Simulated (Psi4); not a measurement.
**BaF (SMILES [F][Ba]), step by step**

Wanted: a geometry optimisation (doublet BaF, UB97-3c/def2-mTZVP), then the energy (singlet BaF+, B97-3c/def2-mTZVP), then a geometry optimisation (singlet BaF+, B97-3c/def2-mTZVP), then the energy (doublet BaF, UB97-3c/def2-mTZVP) of BaF. 

The results are computed with Psi4 1.11.

### 1 Starting point

BaF has 2 atoms, charge 0, and is taken as a doublet. As SMILES, `[F][Ba]`. The shape comes from GFN2-xTB, which is rough for such elements, and wasn't checked as a minimum. The run starts from this shape.

Bond lengths: F1–Ba2 1.980 Å.

### 2 A geometry optimisation at UB97-3c/def2-mTZVP (density fitting, core potential) (run 1)

File calc.py:

```python
import psi4

psi4.set_memory(1600000000)
psi4.set_num_threads(1)
psi4.set_output_file('output.dat', False)

geom = psi4.geometry("""
0 2
F      0.00000000     0.00000000     0.00000000
Ba     0.00000000     0.00000000     3.74226244
units au
""")

psi4.set_options({
    'reference': 'uks',
})

e = psi4.optimize("b97-3c", molecule=geom)
print(f'b97-3c energy: {e:.10f} Eh')
geom.save_xyz_file('final.xyz', False)
```

Command:

```console
$ python calc.py
```

output.dat:

```text
[...]
    !!!  WARNING: ECP capability is in beta. Please check occupations closely.  !!!
[...]
  Running in c2v symmetry.
[...]
  Nuclear repulsion =   24.049622773115825
[...]
  Multiplicity = 2
[...]
  Nalpha       = 10
  Nbeta        = 9
[...]
    Number of basis functions: 52
[...]
   @DF-UKS iter   1:  -125.22647665004693   -6.71397e-02   2.31975e-02 ADIIS/DIIS
[...]
    !!!  WARNING: ECP capability is in beta. Please check occupations closely.  !!!
[...]
   @DF-UKS iter   9:  -125.41604735316044   -3.97904e-13   3.90347e-09 DIIS
[...]
   @S^2 Observed:                7.506770432E-01
[...]
  @DF-UKS Final Energy:  -125.41604735316044
   => Energetics <=
    Nuclear Repulsion Energy =             21.6277468416121792
    One-Electron Energy =                -225.5597600213969258
    Two-Electron Energy =                  92.6993581405226337
    DFT Exchange-Correlation Energy =     -14.1791927233052188
    Empirical Dispersion Energy =          -0.0041995905930988
    VV10 Nonlocal Energy =                  0.0000000000000000
    Total Energy =                       -125.4160473531604367
[...]
  -Total Gradient:
     Atom            X                  Y                   Z
    ------   -----------------  -----------------  -----------------
       1        0.000000000000    -0.000000000000     0.002470272451
       2        0.000000000000     0.000000000000     0.002679145041
[...]
    Final optimized geometry and variables:
    Molecular point group: c2v
    Full point group: C_inf_v
    Geometry (in Bohr), charge = 0, multiplicity = 2:
    F            0.000000000000     0.000000000000    -3.657454865797
    BA           0.000000000000     0.000000000000     0.503866267611
[...]
```

Standard output:

```text
Optimizer: Optimization complete!
b97-3c energy: -125.4160473532 Eh
```

Wall time 17 s (1 thread of AMD EPYC 9R45 (Zen 5), shared host); peak memory 0.28 GiB.

The path in brief:

| step | energy from the first frame kept (eV) | largest force (eV/Å) |
| --- | --- | --- |
| 0 | 0.0000 | 4.8544 |
| 1 | -0.4756 | 0.3830 |
| 2 | -0.4763 | 0.2305 |
| 3 | -0.4760 | 0.1698 |
| 4 | -0.4758 | 0.1466 |
| 5 | -0.4757 | 0.1378 |

After the run. Bond lengths: F1–Ba2 2.202 Å.

### 3 The singlet cation: a single-point energy at B97-3c/def2-mTZVP (density fitting, core potential) (run 2)

File input.dat:

```
memory 1600 MB

molecule molecule1 {
  1 1
  F      0.000000     0.000000    -0.194905
  Ba     0.000000     0.000000     2.007171
}

set globals {
  reference rks
}

e, wfn = energy("b97-3c", return_wfn=True)
```

Command:

```console
$ psi4 -i input.dat -o output.dat -n 1
```

output.dat:

```text
[...]
  Running in c2v symmetry.
[...]
  Nuclear repulsion =   21.627749887061118
[...]
  Multiplicity = 1
[...]
  Nalpha       = 9
  Nbeta        = 9
[...]
    Number of basis functions: 52
[...]
   @DF-RKS iter   1:  -125.07283331274698    4.61375e-02   2.29729e-02 ADIIS/DIIS
[...]
   @DF-RKS iter   9:  -125.25292172527595   -4.86978e-10   3.85708e-07 DIIS
[...]
    Orbital Energies [Eh]
    ---------------------
    Doubly Occupied:
       1A1   -24.304469     2A1    -1.457902     3A1    -1.136908
       1B2    -0.895374     1B1    -0.895374     4A1    -0.868108
       5A1    -0.445681     2B1    -0.443852     2B2    -0.443852
[...]
  @DF-RKS Final Energy:  -125.25292172527595
   => Energetics <=
    Nuclear Repulsion Energy =             21.6277498870611176
    One-Electron Energy =                -222.0541985897157247
    Two-Electron Energy =                  89.2390347132765527
    DFT Exchange-Correlation Energy =     -14.0613081431698124
    Empirical Dispersion Energy =          -0.0041995927281022
    VV10 Nonlocal Energy =                  0.0000000000000000
    Total Energy =                       -125.2529217252759537
[...]
 Multipole Moments:
 ------------------------------------------------------------------------------------
     Multipole            Electronic (a.u.)      Nuclear  (a.u.)        Total (a.u.)
 ------------------------------------------------------------------------------------
 L = 1.  Multiply by 2.5417464519 to convert [e a0] to [Debye]
 Dipole X            :          0.0000000            0.0000000            0.0000000
 Dipole Y            :          0.0000000            0.0000000            0.0000000
 Dipole Z            :         30.6087885          -27.8784272            2.7303613
 Magnitude           :                                                    2.7303613
[...]
```

Wall time 4.2 s (1 thread of AMD EPYC 9R45 (Zen 5), shared host); peak memory 0.26 GiB.

### 4 The singlet cation: a structure relaxation at B97-3c/def2-mTZVP (density fitting, core potential) (run 3)

File calc.py:

```python
import psi4

psi4.set_memory('1600 MB')
psi4.set_num_threads(1)
psi4.set_output_file('run.log', False)

geom = psi4.geometry("""
1 1
F      0.00000000     0.00000000    -0.36831707
Ba     0.00000000     0.00000000     3.79300348
units bohr
symmetry c1
""")

psi4.set_options({
    'reference': 'rks',
})

E, wfn = psi4.optimize("b97-3c", molecule=geom, return_wfn=True)
print('E =', round(E, 9))
print(geom.to_string(dtype='xyz', units='Angstrom'))
for k, v in sorted(psi4.core.scalar_variables().items()):
    print(f'{k:45s} {v:18.10f}')
```

Command:

```console
$ python calc.py
```

run.log:

```text
[...]
  Running in c1 symmetry.
[...]
  Nuclear repulsion =   21.627749873775048
[...]
  Multiplicity = 1
[...]
  Nalpha       = 9
  Nbeta        = 9
[...]
    Number of basis functions: 52
[...]
   @DF-RKS iter   0:  -125.25403747893812   -1.25254e+02   4.60980e-03
[...]
   @DF-RKS iter   6:  -125.25386596238813   -1.36424e-12   2.36949e-09 DIIS
[...]
  @DF-RKS Final Energy:  -125.25386596238813
   => Energetics <=
    Nuclear Repulsion Energy =             22.3368722388297556
    One-Electron Energy =                -223.3826836568848080
    Two-Electron Energy =                  89.8758320187143482
    DFT Exchange-Correlation Energy =     -14.0791542045295817
    Empirical Dispersion Energy =          -0.0047323585178402
    VV10 Nonlocal Energy =                  0.0000000000000000
    Total Energy =                       -125.2538659623881330
[...]
 Multipole Moments:
 ------------------------------------------------------------------------------------
     Multipole            Electronic (a.u.)      Nuclear  (a.u.)        Total (a.u.)
 ------------------------------------------------------------------------------------
 L = 1.  Multiply by 2.5417464519 to convert [e a0] to [Debye]
 Dipole X            :         -0.0000000            0.0000000           -0.0000000
 Dipole Y            :         -0.0000000            0.0000000           -0.0000000
 Dipole Z            :         29.5418731          -26.9933787            2.5484945
 Magnitude           :                                                    2.5484945
[...]
  -Total Gradient:
     Atom            X                  Y                   Z
    ------   -----------------  -----------------  -----------------
       1        0.000000000171    -0.000000000000     0.003260816829
       2       -0.000000000163     0.000000000000     0.003345804064
[...]
```

On the terminal:

```text
Optimizer: Optimization complete!
E = -125.253865962
2
1 1 BaF
F                     0.000000000000     0.000000000000    -1.873997579054
Ba                    0.000000000000     0.000000000000     0.258169738334

B973C DISPERSION CORRECTION ENERGY                 -0.0019883739
CURRENT ENERGY                                   -125.2538659624
CURRENT REFERENCE ENERGY                         -125.2538659624
DD SOLVATION ENERGY                                 0.0000000000
DFT FUNCTIONAL TOTAL ENERGY                      -125.2491336039
DFT TOTAL ENERGY                                 -125.2538659624
DFT VV10 ENERGY                                     0.0000000000
DFT XC ENERGY                                     -14.0791542045
DISPERSION CORRECTION ENERGY                       -0.0019883739
GRID ELECTRONS ALPHA                                9.0000324749
GRID ELECTRONS BETA                                 9.0000324749
GRID ELECTRONS TOTAL                               18.0000649498
NUCLEAR REPULSION ENERGY                           22.3368722388
ONE-ELECTRON ENERGY                              -223.3826836569
OPTIMIZATION ITERATIONS                             5.0000000000
PCM POLARIZATION ENERGY                             0.0000000000
PE ENERGY                                           0.0000000000
SCF ITERATION ENERGY                             -125.2538659624
SCF ITERATIONS                                      6.0000000000
SCF TOTAL ENERGY                                 -125.2538659624
TWO-ELECTRON ENERGY                                89.8758320187
XC GRID RADIAL POINTS                              75.0000000000
XC GRID SPHERICAL POINTS                          302.0000000000
XC GRID TOTAL POINTS                            43691.0000000000
```

Wall time 8.7 s (1 thread of AMD EPYC 9R45 (Zen 5), shared host); peak memory 0.29 GiB.

Step by step:

| step | energy from the first frame kept (eV) | largest force (eV/Å) |
| --- | --- | --- |
| 0 | 0.0000 | 1.2298 |
| 1 | -0.0050 | 0.8904 |
| 2 | -0.0264 | 0.2643 |
| 3 | -0.0255 | 0.1839 |
| 4 | -0.0257 | 0.1721 |

After the run. Bond lengths: F1–Ba2 2.132 Å.

### 5 A single-point energy at UB97-3c/def2-mTZVP (density fitting, core potential) (run 4)

File job.inp:

```
memory 1600 mb

molecule geom {
  0 2
  F
  Ba 1 2.132167
}

set reference uks

energy_value = energy("b97-3c")
```

Command:

```console
$ psi4 job.inp job.out -n 1
```

job.out:

```text
[...]
    !!!  WARNING: ECP capability is in beta. Please check occupations closely.  !!!
[...]
  Running in c2v symmetry.
[...]
  Nuclear repulsion =   22.336875563827789
[...]
  Multiplicity = 2
[...]
  Nalpha       = 10
  Nbeta        = 9
[...]
    Number of basis functions: 52
[...]
   @DF-UKS iter   1:  -125.23718943453885   -1.06690e-01   2.30435e-02 ADIIS/DIIS
[...]
   @DF-UKS iter  11:  -125.41441704303489   -3.20098e-09   5.52166e-07 DIIS
[...]
   @S^2 Observed:                7.506545023E-01
[...]
  @DF-UKS Final Energy:  -125.41441704303489
   => Energetics <=
    Nuclear Repulsion Energy =             22.3368755638277889
    One-Electron Energy =                -226.8930096291331608
    Two-Electron Energy =                  93.3416928127025756
    DFT Exchange-Correlation Energy =     -14.1952434291841083
    Empirical Dispersion Energy =          -0.0047323612479872
    VV10 Nonlocal Energy =                  0.0000000000000000
    Total Energy =                       -125.4144170430348879
[...]
 Multipole Moments:
 ------------------------------------------------------------------------------------
     Multipole            Electronic (a.u.)      Nuclear  (a.u.)        Total (a.u.)
 ------------------------------------------------------------------------------------
 L = 1.  Multiply by 2.5417464519 to convert [e a0] to [Debye]
 Dipole X            :          0.0000000            0.0000000            0.0000000
 Dipole Y            :          0.0000000            0.0000000            0.0000000
 Dipole Z            :         27.9491794          -26.9933746            0.9558047
 Magnitude           :                                                    0.9558047
[...]
```

Run time: 4.5 s. Hardware: 1 thread of AMD EPYC 9R45 (Zen 5), shared host; peak memory 0.26 GiB.

### 6 Results

| quantity | value |
| --- | --- |
| run 1, UB97-3c/def2-mTZVP: total energy at the end | -125.41605 Eh |
| run 1, UB97-3c/def2-mTZVP: dipole moment | 2.81 D |
| run 1, UB97-3c/def2-mTZVP: HOMO energy (highest over α and β) | -2.73 eV |
| run 1, UB97-3c/def2-mTZVP: LUMO energy (lowest over α and β) | -1.38 eV |
| run 1, UB97-3c/def2-mTZVP: bond length | 2.202 Å |
| run 1, UB97-3c/def2-mTZVP: ⟨S²⟩ | 0.751 |
| singlet cation, run 2: total energy | -125.25292 Eh |
| singlet cation, run 2: HOMO energy | -12.08 eV |
| singlet cation, run 2: LUMO energy | -6.61 eV |
| singlet cation, run 2: HOMO–LUMO gap | 5.47 eV |
| singlet cation, run 3: total energy at the end | -125.25387 Eh |
| singlet cation, run 3: HOMO energy | -12.37 eV |
| singlet cation, run 3: LUMO energy | -6.53 eV |
| singlet cation, run 3: HOMO–LUMO gap | 5.83 eV |
| singlet cation, run 3: bond length | 2.132 Å |
| run 4, UB97-3c/def2-mTZVP: total energy | -125.41442 Eh |
| run 4, UB97-3c/def2-mTZVP: dipole moment | 2.43 D |
| run 4, UB97-3c/def2-mTZVP: HOMO energy (highest over α and β) | -2.67 eV |
| run 4, UB97-3c/def2-mTZVP: LUMO energy (lowest over α and β) | -1.30 eV |
| adiabatic ionisation energy (to the singlet cation, no zero-point term) | 4.413 eV |

The adiabatic ionisation energy (to the singlet cation, no zero-point term) is 4.41 eV (102 kcal/mol). The optimisation (run 1, UB97-3c/def2-mTZVP) took 6 steps and changed the energy by -0.476 eV. The optimisation (singlet cation, run 3) took 5 steps and changed the energy by -0.026 eV.
